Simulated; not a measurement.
# Sc3Ag: a trial structure relaxed, part 2 of 2

Where does Sc3Ag go from the start given, Na3As type (P6_3/mmc, No. 194)?

DFT PBE, scalar-relativistic, plane waves, PAW. Earlier steps stand in the parts before.

## Step 4: The relaxation


Contents of input.yaml:

```yaml
crystal:
  lattice:
    - [4.891482556, 0.0, 0.0]
    - [-2.445741278, 4.2361481557, 0.0]
    - [0.0, 0.0, 8.9205873418]
  atoms:
    - { symbol: Sc, position: [0.0, 0.0, 0.25] }
    - { symbol: Sc, position: [0.0, 0.0, 0.75] }
    - { symbol: Sc, position: [0.3333333333, 0.6666666667, 0.5700372472] }
    - { symbol: Sc, position: [0.6666666667, 0.3333333333, 0.0700372472] }
    - { symbol: Sc, position: [0.3333333333, 0.6666666667, 0.9299627528] }
    - { symbol: Sc, position: [0.6666666667, 0.3333333333, 0.4299627528] }
    - { symbol: Ag, position: [0.3333333333, 0.6666666667, 0.25] }
    - { symbol: Ag, position: [0.6666666667, 0.3333333333, 0.75] }
basis:
  ecutwfc: 420
kpoints:
  mp_grid: { grid: [12, 12, 4] }
hamiltonian:
  xc: pbe
scf:
  occupations: { method: gaussian, width: 0.1 }
output:
  forces: true
  stress: true
  eigenvalues: true
  write_density: true
  write_potential: true
  elf: true
  volumetric_format: npy
relax:
  adjacent_minimum: "off"
  f_tol: 0.01
  max_steps: 80
  cell: { stress_tol: 0.05 }
```

Launch:

```bash
$ dft run input.yaml --threads 1 --pin off --max-ram 2560MiB --backend cpu --events-out ev --progress --plain --runs-dir out
```

The program printed:

```text
Warning: RAYON_NUM_THREADS=1 ignored (pool sized by the plan → 1); use --threads N
Engine: dft, x86_64-unknown-linux-gnu
Pseudopotentials: kind: paw
Pseudopotential: Sc, paw, valence charge 11, recommended cutoff 420 eV (normal), Sc.paw
Pseudopotential: Ag, paw, valence charge 19, recommended cutoff 420 eV (normal), Ag.paw
Functional definition: PBE
  parameter kappa = 0.804
  parameter beta = 0.06672455060314922
  exchange = pbe_x(kappa = kappa, mu = beta*pi^2/3)
  correlation = pbe_c(beta = beta)
Crystal: 8 atoms, lattice volume = 184.844 Å³
Basis set: ecut = 420 eV, 3611 PW (Γ), exchange–correlation on 72×72×120 points (8 copies of the dense FFT grid, shifted against one another)
Bands: 63, of which v1, the nominal top of the filled ones, is band 52 counted from 1 (51 counted from 0)
Symmetry: 24 space group operations
Space group: P63/mmc (ITA 194), of the structure as read, at distance tolerance 5.7e-5 Å
k-points: 57 of 576
Non-local potential: Sc, projectors of the file, l = 0: 3, l = 1: 2, l = 2: 3, l = 3: 1
Non-local potential: Ag, projectors of the file, l = 0: 3, l = 1: 2, l = 2: 2, l = 3: 1
PAW form: soft (Blöchl's): semilocal exchange-correlation on the pseudo side does not see the compensation charge
PAW one-centre angular grid: Sc, 590 points (default); XC on 64 Gauss nodes
PAW one-centre angular grid: Ag, 590 points (default); XC on 64 Gauss nodes
Initial density: superposition of atomic densities (neutral atoms: chi_scale 0, normalization atom), corrected by the library's trained network
Initial wavefunctions: pseudopotential atomic-orbital guess
Functional: x = pbe(κ = 0.804, μ = 0.2195149727645171), c = pbe(β = 0.06672455060314922)
SCF iter   1: F=—  HF=-27995.968715 eV  |F-HF|=—  |Δ(HF+E_count)|=         —  Δρ=5.41e-3  dr2=8.95e-2  ethr=1.77e-3  ⟨swp⟩=7.3  Hψ=12919  notcnv=0
preconditioner: auto → Kerker (q_TF=auto, 2.479 Å⁻¹)  [metal: Δε(μ)=0.015 eV  Ē_g=4.215 eV  σ=0.100 eV  W_gap=0.08  n_scr=36 (ndim 8)  ℏωp=17.3 eV  f_vac=0.000  D(μ)=7.28/eV (n_scr^D=66)]
SCF iter   2: F=—  HF=-27995.961107 eV  |F-HF|=—  |Δ(HF+E_count)|=   7.61e-3  Δρ=3.01e-3  dr2=2.71e-2  ethr=8.60e-5  ⟨swp⟩=1.6  Hψ=4247  notcnv=0  defer=2
SCF iter   3: F=—  HF=-27995.957541 eV  |F-HF|=—  |Δ(HF+E_count)|=   3.57e-3  Δρ=6.07e-4  dr2=7.57e-4  ethr=2.61e-5  ⟨swp⟩=2.0  Hψ=4012  notcnv=0  defer=2
SCF iter   4: F=—  HF=-27995.957571 eV  |F-HF|=—  |Δ(HF+E_count)|=   3.00e-5  Δρ=1.89e-4  dr2=1.15e-4  ethr=7.28e-7  ⟨swp⟩=2.6  Hψ=5432  notcnv=0  defer=2
SCF iter   5: F=—  HF=-27995.957557 eV  |F-HF|=—  |Δ(HF+E_count)|=   1.40e-5  Δρ=6.66e-5  dr2=1.20e-5  ethr=1.11e-7  ⟨swp⟩=2.4  Hψ=4664  notcnv=0  defer=2
SCF iter   6: F=—  HF=-27995.957407 eV  |F-HF|=—  |Δ(HF+E_count)|=   1.50e-4  Δρ=2.86e-5  dr2=1.64e-6  ethr=1.15e-8  ⟨swp⟩=2.0  Hψ=5781  notcnv=0  defer=18
SCF iter   7: F=—  HF=-27995.957407 eV  |F-HF|=—  |Δ(HF+E_count)|=   2.71e-7  Δρ=9.54e-6  dr2=2.61e-7  ethr=1.57e-9  ⟨swp⟩=2.1  Hψ=6246  notcnv=0  defer=19
SCF iter   8: F=-27995.957407 eV  HF=-27995.957407 eV  |F-HF|=7.35e-10  |Δ(HF+E_count)|=   2.65e-8  Δρ=2.14e-6  dr2=7.69e-9  ethr=9.62e-11  ⟨swp⟩=14.4  Hψ=20587  notcnv=0
SCF 1 converged in 8 iterations: F = -27995.957407 eV  dr2 = 7.69e-9
relax step   1: F+E_penalty+E_count = -27995.95740690 eV  Δ(F+E_penalty+E_count) = +0.000e0 eV  max|allowed force component| = 3.874e-4 eV/Å  Δτ_max = 0.0000 Å  P = -0.182 GPa  Ω = 184.844 Å³  (8 SCF iters, dr2 threshold 1.00e-7 eV, accepted)
Crystal: 8 atoms, lattice volume = 183.978 Å³
Basis set: ecut = 420 eV, 3575 PW (Γ), exchange–correlation on 72×72×120 points (8 copies of the dense FFT grid, shifted against one another)
Initial density: handed on by an earlier stage of this run
Initial wavefunctions: those handed on with the density
iter 1 solved again at ethr=1.67e-6 eV; its pass at ethr=3.10e-3 eV (dr2=1.74e-3 eV) is discarded
SCF iter   1: F=—  HF=-27995.958414 eV  |F-HF|=—  |Δ(HF+E_count)|=         —  Δρ=7.94e-4  dr2=2.04e-3  ethr=1.67e-6  ⟨swp⟩=2.0  Hψ=16675  notcnv=0
preconditioner: auto → Kerker (q_TF=auto, 2.481 Å⁻¹)  [metal: Δε(μ)=0.001 eV  Ē_g=4.180 eV  σ=0.100 eV  W_gap=0.00  n_scr=36 (ndim 8)  ℏωp=17.3 eV  f_vac=0.000  D(μ)=8.22/eV (n_scr^D=68)]
SCF iter   2: F=—  HF=-27995.958063 eV  |F-HF|=—  |Δ(HF+E_count)|=   3.51e-4  Δρ=2.69e-4  dr2=2.89e-4  ethr=1.67e-6  ⟨swp⟩=2.0  Hψ=4178  notcnv=0
SCF iter   3: F=—  HF=-27995.957992 eV  |F-HF|=—  |Δ(HF+E_count)|=   7.08e-5  Δρ=1.03e-4  dr2=3.78e-5  ethr=2.77e-7  ⟨swp⟩=2.0  Hψ=4631  notcnv=0
SCF iter   4: F=—  HF=-27995.957833 eV  |F-HF|=—  |Δ(HF+E_count)|=   1.59e-4  Δρ=2.28e-5  dr2=7.88e-7  ethr=3.64e-8  ⟨swp⟩=2.0  Hψ=4729  notcnv=0
iter 5 did not close the SCF: its close was put off for the readings that it lacked (scf_convergence_deferred on its scf_iter line)
SCF iter   5: F=-27995.957833 eV  HF=-27995.957833 eV  |F-HF|=4.85e-8  |Δ(HF+E_count)|=   1.51e-7  Δρ=4.96e-6  dr2=7.34e-8  ethr=7.58e-10  ⟨swp⟩=2.0  Hψ=6562  notcnv=0
SCF iter   6: F=-27995.957833 eV  HF=-27995.957833 eV  |F-HF|=2.08e-9  |Δ(HF+E_count)|=   1.22e-8  Δρ=1.11e-6  dr2=3.88e-9  ethr=7.05e-11  ⟨swp⟩=5.7  Hψ=18723  notcnv=0
SCF 2 converged in 6 iterations: F = -27995.957833 eV  dr2 = 3.88e-9
relax step   2: F+E_penalty+E_count = -27995.95783271 eV  Δ(F+E_penalty+E_count) = -4.258e-4 eV  max|allowed force component| = 1.233e-2 eV/Å  Δτ_max = 0.0013 Å  P = +0.128 GPa  Ω = 183.978 Å³  energy of the carried Pulay correction = +1.700e-4 eV  (6 SCF iters, dr2 threshold 2.53e-7 eV, accepted)
Crystal: 8 atoms, lattice volume = 184.327 Å³
Basis set: ecut = 420 eV, 3587 PW (Γ), exchange–correlation on 72×72×120 points (8 copies of the dense FFT grid, shifted against one another)
iter 1 solved again at ethr=3.06e-7 eV; its pass at ethr=3.10e-3 eV (dr2=3.18e-4 eV) is discarded
SCF iter   1: F=—  HF=-27995.958197 eV  |F-HF|=—  |Δ(HF+E_count)|=         —  Δρ=3.32e-4  dr2=3.66e-4  ethr=3.06e-7  ⟨swp⟩=2.1  Hψ=16445  notcnv=0
preconditioner: auto → Kerker (q_TF=auto, 2.480 Å⁻¹)  [metal: Δε(μ)=0.013 eV  Ē_g=4.192 eV  σ=0.100 eV  W_gap=0.07  n_scr=36 (ndim 8)  ℏωp=17.3 eV  f_vac=0.000  D(μ)=8.16/eV (n_scr^D=68)]
SCF iter   2: F=—  HF=-27995.958150 eV  |F-HF|=—  |Δ(HF+E_count)|=   4.70e-5  Δρ=1.19e-4  dr2=5.79e-5  ethr=3.06e-7  ⟨swp⟩=2.0  Hψ=4178  notcnv=0
SCF iter   3: F=—  HF=-27995.957964 eV  |F-HF|=—  |Δ(HF+E_count)|=   1.87e-4  Δρ=4.39e-5  dr2=7.41e-6  ethr=5.57e-8  ⟨swp⟩=2.0  Hψ=4634  notcnv=0
SCF iter   4: F=—  HF=-27995.957962 eV  |F-HF|=—  |Δ(HF+E_count)|=   1.74e-6  Δρ=9.28e-6  dr2=1.26e-7  ethr=7.12e-9  ⟨swp⟩=2.0  Hψ=4729  notcnv=0
iter 5 did not close the SCF: its close was put off for the readings that it lacked (scf_convergence_deferred on its scf_iter line)
SCF iter   5: F=-27995.957962 eV  HF=-27995.957962 eV  |F-HF|=3.66e-9  |Δ(HF+E_count)|=   2.09e-8  Δρ=1.79e-6  dr2=6.88e-9  ethr=1.21e-10  ⟨swp⟩=2.0  Hψ=6581  notcnv=0
SCF iter   6: F=-27995.957962 eV  HF=-27995.957962 eV  |F-HF|=2.69e-10  |Δ(HF+E_count)|=  3.75e-10  Δρ=4.47e-7  dr2=4.55e-10  ethr=6.62e-12  ⟨swp⟩=5.2  Hψ=17561  notcnv=0
SCF 3 converged in 6 iterations: F = -27995.957962 eV  dr2 = 4.55e-10
relax step   3: F+E_penalty+E_count = -27995.95796199 eV  Δ(F+E_penalty+E_count) = -1.293e-4 eV  max|allowed force component| = 4.768e-3 eV/Å  Δτ_max = 0.0013 Å  P = +0.003 GPa  Ω = 184.327 Å³  energy of the carried Pulay correction = +1.013e-4 eV  (6 SCF iters, dr2 threshold 7.35e-8 eV, accepted)
Initial wavefunctions: pseudopotential atomic-orbital guess (no wavefunctions were taken with the density)
iter 1 solved again at ethr=3.34e-7 eV; its pass at ethr=3.10e-3 eV (dr2=3.48e-4 eV) is discarded
SCF iter   1: F=—  HF=-27995.958031 eV  |F-HF|=—  |Δ(HF+E_count)|=         —  Δρ=5.41e-6  dr2=1.08e-8  ethr=3.34e-7  ⟨swp⟩=3.5  Hψ=21408  notcnv=0
eigensolver tolerance schedule: the retry pair's looser diagonalisation over-reported the residual by 32054.33 of it (diagonalisation noise at an unbounded share of the residual, at the tolerance the schedule requests for it); recorded, not acted on — ethr = c·dr2/N_el stays at c = 1.0e-1
preconditioner: auto → Kerker (q_TF=auto, 2.480 Å⁻¹)  [metal: Δε(μ)=0.013 eV  Ē_g=4.185 eV  σ=0.100 eV  W_gap=0.07  n_scr=36 (ndim 8)  ℏωp=17.3 eV  f_vac=0.000  D(μ)=8.17/eV (n_scr^D=68)]
SCF iter   2: F=—  HF=-27995.957865 eV  |F-HF|=—  |Δ(HF+E_count)|=   1.66e-4  Δρ=2.85e-6  dr2=3.42e-9  ethr=1.04e-11  ⟨swp⟩=3.3  Hψ=8112  notcnv=0
SCF iter   3: F=—  HF=-27995.957865 eV  |F-HF|=—  |Δ(HF+E_count)|=   1.54e-9  Δρ=1.12e-6  dr2=5.56e-10  ethr=3.29e-12  ⟨swp⟩=2.2  Hψ=4911  notcnv=0
iter 4 did not close the SCF: its close was put off for the readings that it lacked (scf_convergence_deferred on its scf_iter line)
SCF iter   4: F=-27995.957865 eV  HF=-27995.957865 eV  |F-HF|=4.37e-11  |Δ(HF+E_count)|=  3.27e-10  Δρ=2.14e-7  dr2=6.46e-11  ethr=1.00e-12  ⟨swp⟩=2.0  Hψ=4475  notcnv=0
iter 5 did not close the SCF: its close was put off for the readings that it lacked (scf_convergence_deferred on its scf_iter line)
SCF iter   5: F=-27995.957865 eV  HF=-27995.957865 eV  |F-HF|=3.64e-12  |Δ(HF+E_count)|=    0.00e0  Δρ=4.77e-8  dr2=6.97e-12  ethr=1.00e-12  ⟨swp⟩=1.0  Hψ=3591  notcnv=0
iter 6 did not close the SCF: its close was put off for the readings that it lacked (scf_convergence_deferred on its scf_iter line)
SCF iter   6: F=-27995.957865 eV  HF=-27995.957865 eV  |F-HF|=7.28e-12  |Δ(HF+E_count)|=    0.00e0  Δρ=1.49e-8  dr2=5.81e-13  ethr=1.00e-12  ⟨swp⟩=1.0  Hψ=3591  notcnv=0
iter 7 did not close the SCF: its close was put off for the readings that it lacked (scf_convergence_deferred on its scf_iter line)
SCF iter   7: F=-27995.957865 eV  HF=-27995.957865 eV  |F-HF|=0.00e0  |Δ(HF+E_count)|=  7.28e-12  Δρ=3.28e-9  dr2=3.36e-14  ethr=1.00e-12  ⟨swp⟩=1.0  Hψ=3591  notcnv=0
SCF iter   8: F=-27995.957865 eV  HF=-27995.957865 eV  |F-HF|=7.28e-12  |Δ(HF+E_count)|=  7.28e-12  Δρ=1.20e-9  dr2=3.16e-15  ethr=1.00e-12  ⟨swp⟩=3.2  Hψ=11049  notcnv=0
SCF 4 converged in 8 iterations: F = -27995.957865 eV  dr2 = 3.16e-15
relax step   4: F+E_penalty+E_count = -27995.95786520 eV  Δ(F+E_penalty+E_count) = +9.679e-5 eV  max|allowed force component| = 4.768e-3 eV/Å  Δτ_max = 0.0000 Å  P = +0.003 GPa  Ω = 184.327 Å³  stress off target by 1.23e-2 GPa  SCF on the basis re-selected at this cell (its energy is not comparable with the rows above)  (8 SCF iters)
basis re-selected at this cell: Δ(F+E_penalty+E_count) = +9.679e-5 eV, ΔP = +0.000 GPa vs the last step (what re-selecting the basis moved, of the pressure what is left beyond the Pulay correction that the steps carried, after the strain that the cell walked since its last selection, with what the two solves' SCF thresholds leave and, on support functions, any second-order correction that the steps lacked; it is no measure of the basis error at this ecutwfc). This SCF's stress stands 1.23e-2 GPa from its target on what of the cell is left free (relax.cell.stress_tol is 5.00e-2 GPa) and its largest allowed force component is 4.77e-3 eV/Å (relax.f_tol is 1.00e-2 eV/Å): within both
SCF converged after 8 iterations
Free energy (F): -27995.957865 eV
Harris-Foulkes:  -27995.957865 eV  (|F-HF|=7.28e-12)
Internal energy: -27995.916996 eV  (E = F + TS)
E sigma→0 (E₀):  -27995.937431 eV
Entropy (-TS):   -0.040869 eV (-5.109 meV/atom)
Fermi energy:    10.810255 eV
--- Per-component energies (eV) ---
  E_band       = -1680.394469
  E_kinetic    = 2611.949558
  E_local      = -11299.273676  (includes V_loc(G=0)·N_el)
  E_nonlocal   = 649.672672
  E_hartree    = 4555.036396
  E_xc         = -996.487791
  E_vxc        = -1245.756082  (∫ρ·V_xc dr)
  E_paw        = -13529.083289  (= ΣΔE_a)
  E_vpaw       = -1507.060407  (= ΣTr[D̂ρ^β])
  E_aug_tail   = 0.000677  (compensation charges beyond the density's cutoff)
  E_ewald      = -9987.731542
  E_smearing   = -0.040869  (= −TS)
  E_closure    = -0.000000  (closes the sum)
  Σ components = -27995.957865   (vs F -27995.957865, Δ=0.00e0)
--- Forces (eV/Å), atoms counted from 1 ---
  atom   1  Sc    -0.00000000    -0.00000000     0.00000000
  atom   2  Sc     0.00000000     0.00000000     0.00000000
  atom   3  Sc     0.00000000     0.00000000    -0.00476810
  atom   4  Sc     0.00000000    -0.00000000    -0.00476810
  atom   5  Sc    -0.00000000     0.00000000     0.00476810
  atom   6  Sc     0.00000000    -0.00000000     0.00476810
  atom   7  Ag    -0.00000000    -0.00000000     0.00000000
  atom   8  Ag     0.00000000     0.00000000    -0.00000000
  max |Σ_I F_I| component: 6.94e-18 eV/Å
--- Stress (GPa, compression-positive) ---
        0.010850       0.000000       0.000000
        0.000000       0.010850       0.000000
        0.000000       0.000000      -0.012299
  P = ⅓ Tr σ = 0.0031 GPa (0.031 kbar)
--- Band table (eV; the first three rows and the last of 57) ---
  k-point 0: bands = ["-81.9060", "-81.9060", "-45.3462", "-45.3460", "-45.3250", "-45.3250", "-45.3250", "-45.3250", "-39.1344", "-39.1178", "-39.0789", "-39.0611", "-38.9961", "-38.9945", "-17.8634", "-17.8634", "-17.8322", "-17.8322", "-17.7540", "-17.7245", "-17.7245", "-17.7221", "-17.6511", "-17.6511", "-17.6497", "-17.6475", "-17.6088", "-17.6088", "-17.5952", "-17.5673", "-17.5673", "-17.5512", "4.8914", "5.4147", "5.6696", "5.7618", "5.7618", "5.7935", "5.7935", "5.7947", "5.7947", "5.8029", "5.8029", "6.6091", "7.5427", "9.6857", "9.6857", "10.0641", "10.4318", "10.4318", "10.5484", "10.6971", "10.6971", "10.8881", "10.8881", "11.1478", "11.1478", "11.3200", "11.3791", "11.3791", "12.6856", "12.6856", "12.9854"]
  k-point 1: bands = ["-81.9060", "-81.9060", "-45.3462", "-45.3461", "-45.3250", "-45.3250", "-45.3250", "-45.3250", "-39.1325", "-39.1210", "-39.0756", "-39.0633", "-38.9958", "-38.9947", "-17.8599", "-17.8599", "-17.8382", "-17.8382", "-17.7493", "-17.7269", "-17.7146", "-17.7146", "-17.6658", "-17.6658", "-17.6495", "-17.6480", "-17.5978", "-17.5978", "-17.5886", "-17.5711", "-17.5711", "-17.5575", "5.0235", "5.4289", "5.6556", "5.7631", "5.7631", "5.7810", "5.7810", "5.8030", "5.8030", "5.8044", "5.8044", "6.1387", "8.1278", "9.7563", "9.7671", "9.7671", "10.2591", "10.2591", "10.6167", "10.8094", "10.8094", "10.9485", "10.9485", "11.0961", "11.0961", "11.1491", "11.2892", "11.2892", "12.7785", "12.7785", "13.0217"]
  k-point 2: bands = ["-81.9060", "-81.9060", "-45.3461", "-45.3461", "-45.3251", "-45.3251", "-45.3251", "-45.3251", "-39.1273", "-39.1273", "-39.0689", "-39.0689", "-38.9952", "-38.9952", "-17.8502", "-17.8502", "-17.8502", "-17.8502", "-17.7381", "-17.7381", "-17.6916", "-17.6916", "-17.6916", "-17.6916", "-17.6489", "-17.6489", "-17.5819", "-17.5819", "-17.5819", "-17.5819", "-17.5729", "-17.5729", "5.3406", "5.3406", "5.6846", "5.6846", "5.7691", "5.7691", "5.7691", "5.7691", "5.8059", "5.8059", "5.8059", "5.8059", "9.0095", "9.0095", "9.9843", "9.9843", "9.9843", "9.9843", "10.8406", "10.8406", "10.9663", "10.9663", "10.9663", "10.9663", "11.1058", "11.1058", "11.1058", "11.1058", "12.9576", "12.9576", "12.9576"]
  k-point 56: bands = ["-81.9060", "-81.9060", "-45.3461", "-45.3461", "-45.3254", "-45.3254", "-45.3251", "-45.3251", "-39.1016", "-39.1016", "-39.0897", "-39.0897", "-38.9993", "-38.9993", "-17.8816", "-17.8816", "-17.8323", "-17.8323", "-17.8261", "-17.8261", "-17.7034", "-17.7034", "-17.6633", "-17.6633", "-17.6117", "-17.6117", "-17.5755", "-17.5755", "-17.5633", "-17.5633", "-17.5581", "-17.5581", "5.6129", "5.6129", "5.6426", "5.6426", "5.7493", "5.7493", "5.7558", "5.7558", "5.8002", "5.8002", "7.4091", "7.4091", "8.6436", "8.6436", "8.8353", "8.8353", "10.4202", "10.4202", "10.5866", "10.5866", "10.6574", "10.6574", "11.3499", "11.3499", "11.4782", "11.4782", "11.5092", "11.5092", "12.0132", "12.0132", "12.8621"]
--- Relaxed structure (3 steps of the walk, 3 accepted, 1 SCFs on fresh bases) ---
  F+E_penalty+E_count = -27995.95786520 eV   max|allowed force component| = 4.768e-3 eV/Å   (the final SCF, on the basis selected at the relaxed cell)
  cell:  # Å, volume = 184.3269 Å³
    - [4.889981369834866, 2.2050479173354478e-34, 0.0]
    - [-2.444990684917433, 4.234848090309623, 0.0]
    - [0.0, 0.0, 8.901100477167796]
  atoms:
    - { symbol: Sc, position: [-2.369440553700196e-34, -2.860454542219593e-34, 0.25] }
    - { symbol: Sc, position: [2.423143911059574e-34, 3.0498886178632752e-34, 0.7500000000000001] }
    - { symbol: Sc, position: [0.33333333333333326, 0.6666666666666665, 0.5700423918941505] }
    - { symbol: Sc, position: [0.6666666666666666, 0.33333333333333326, 0.07004239189415039] }
    - { symbol: Sc, position: [0.33333333333333326, 0.6666666666666665, 0.9299576081058496] }
    - { symbol: Sc, position: [0.6666666666666666, 0.33333333333333326, 0.42995760810584965] }
    - { symbol: Ag, position: [0.33333333333333326, 0.6666666666666665, 0.25] }
    - { symbol: Ag, position: [0.6666666666666666, 0.33333333333333326, 0.7500000000000001] }
```

Run time: 4.9 min. Hardware: 1 thread of Intel Xeon Platinum 8259CL at 2.50GHz (Skylake/Cascade Lake), shared host; peak memory 0.83 GiB.

Relaxation path:

| step | energy from step 1 (eV/cell) | largest force component (eV/Å) | pressure (GPa) | volume (Å³) |
| --- | --- | --- | --- | --- |
| 1 | 0.0000 | 0.0004 | -0.18 | 184.84 |
| 2 | -0.0004 | 0.0123 | 0.13 | 183.98 |
| 3 | -0.0006 | 0.0048 | 0.00 | 184.33 |
| 4 | -0.0005 | 0.0048 | 0.00 | 184.33 |

Step 1 is the start. Step 4 repeats the geometry before it on a plane-wave basis chosen anew for that cell, so its energy need not be comparable with the rows above.

|  | before | after | change |
| --- | --- | --- | --- |
| a (Å) | 4.891 | 4.890 | 0.0 % |
| b (Å) | 4.891 | 4.890 | 0.0 % |
| c (Å) | 8.921 | 8.901 | -0.2 % |
| volume (Å³/atom) | 23.11 | 23.04 | -0.3 % |
| shortest distance (Å) | 2.824 | 2.823 | 0.0 % |
| space group (0.01 Å) | P6_3/mmc | P6_3/mmc | same |

The run keeps the 24 symmetry operations of the start, so it could not have lowered the symmetry.

Density in a lattice plane of the grid's cell (edges 4.89 and 8.90 Å, at 0.333 of the third edge), which holds Sc and Ag.

Ten even steps from ' ' (0.09 e/Å³) to '@' (18.88 e/Å³):
```
                            
                            
                            
                ::++==..    
              ..==@@%%--    
                ::++==..    
                            
                            
                            
                  ....      
                ::----..    
                ::----..    
                            
                            
                            
                            
                            
                ..----..    
                ::----..    
                  ....      
```
Columns run along the first of these edges and rows up along the second, over one cell in 14 and 20 even steps from the bottom left corner. Atoms in the plane (fractional): Sc at (0.67, 0.07), Sc at (0.67, 0.43), Ag at (0.67, 0.75).

ELF in the same plane.

Ten even steps from ' ' (0.08) to '@' (0.83):
```
--......::----..        ..--
==..    ::++++==--::::--==++
++::  ..--++==::::----::::==
==::....--==::--++####==::--
==::....--==::==##@@@@**--::
==::....--==::--++##**==::--
++::  ..--++==::::----::::==
==..    ::++++==--::::--==++
--......::----..        ..--
----::::--::  ..**%%##==    
--++++++==::  ++%%::==%%--  
==++++++++--  ==%%==**%%::  
++==========..  ==####--  ::
==--::::--++==::        --++
==::::::--==**++--..::==++++
==--::::--++==::        --++
++==========..  ==####--  ::
==++++++++--  ==%%==**%%::  
--++++++==::  ++%%::==%%--  
----::::--::  ..**%%%%==    
```
Columns run along the first of these edges and rows up along the second, over one cell in 14 and 20 even steps from the bottom left corner. Atoms in the plane (fractional): Sc at (0.67, 0.07), Sc at (0.67, 0.43), Ag at (0.67, 0.75).

Both are smooth fields of the valence electrons: close to the nuclei they are not physical.

The highest ELF values outside the cores: 0.62 between the atoms, 2.2 Å from Sc.

## Step 5: Results

This closing draws on all 2 parts. Changes of volume or cell count from the first structure of part 1.

Formation energies count from the elements, computed with the same settings in runs not shown here.

| quantity | value |
| --- | --- |
| cell | a = 4.890 Å, b = 4.890 Å, c = 8.901 Å, α = 90.00°, β = 90.00°, γ = 120.00° |
| space group | P6_3/mmc (No. 194) |
| volume | 23.04 Å³/atom |
| gap on the mesh | none (metal) |
| formation energy from the elements | +0.003 eV/atom |

In words: The space group stayed P6_3/mmc, and from the first guess the volume went from 22.41 to 23.04 Å³/atom. Its formation energy is near zero.
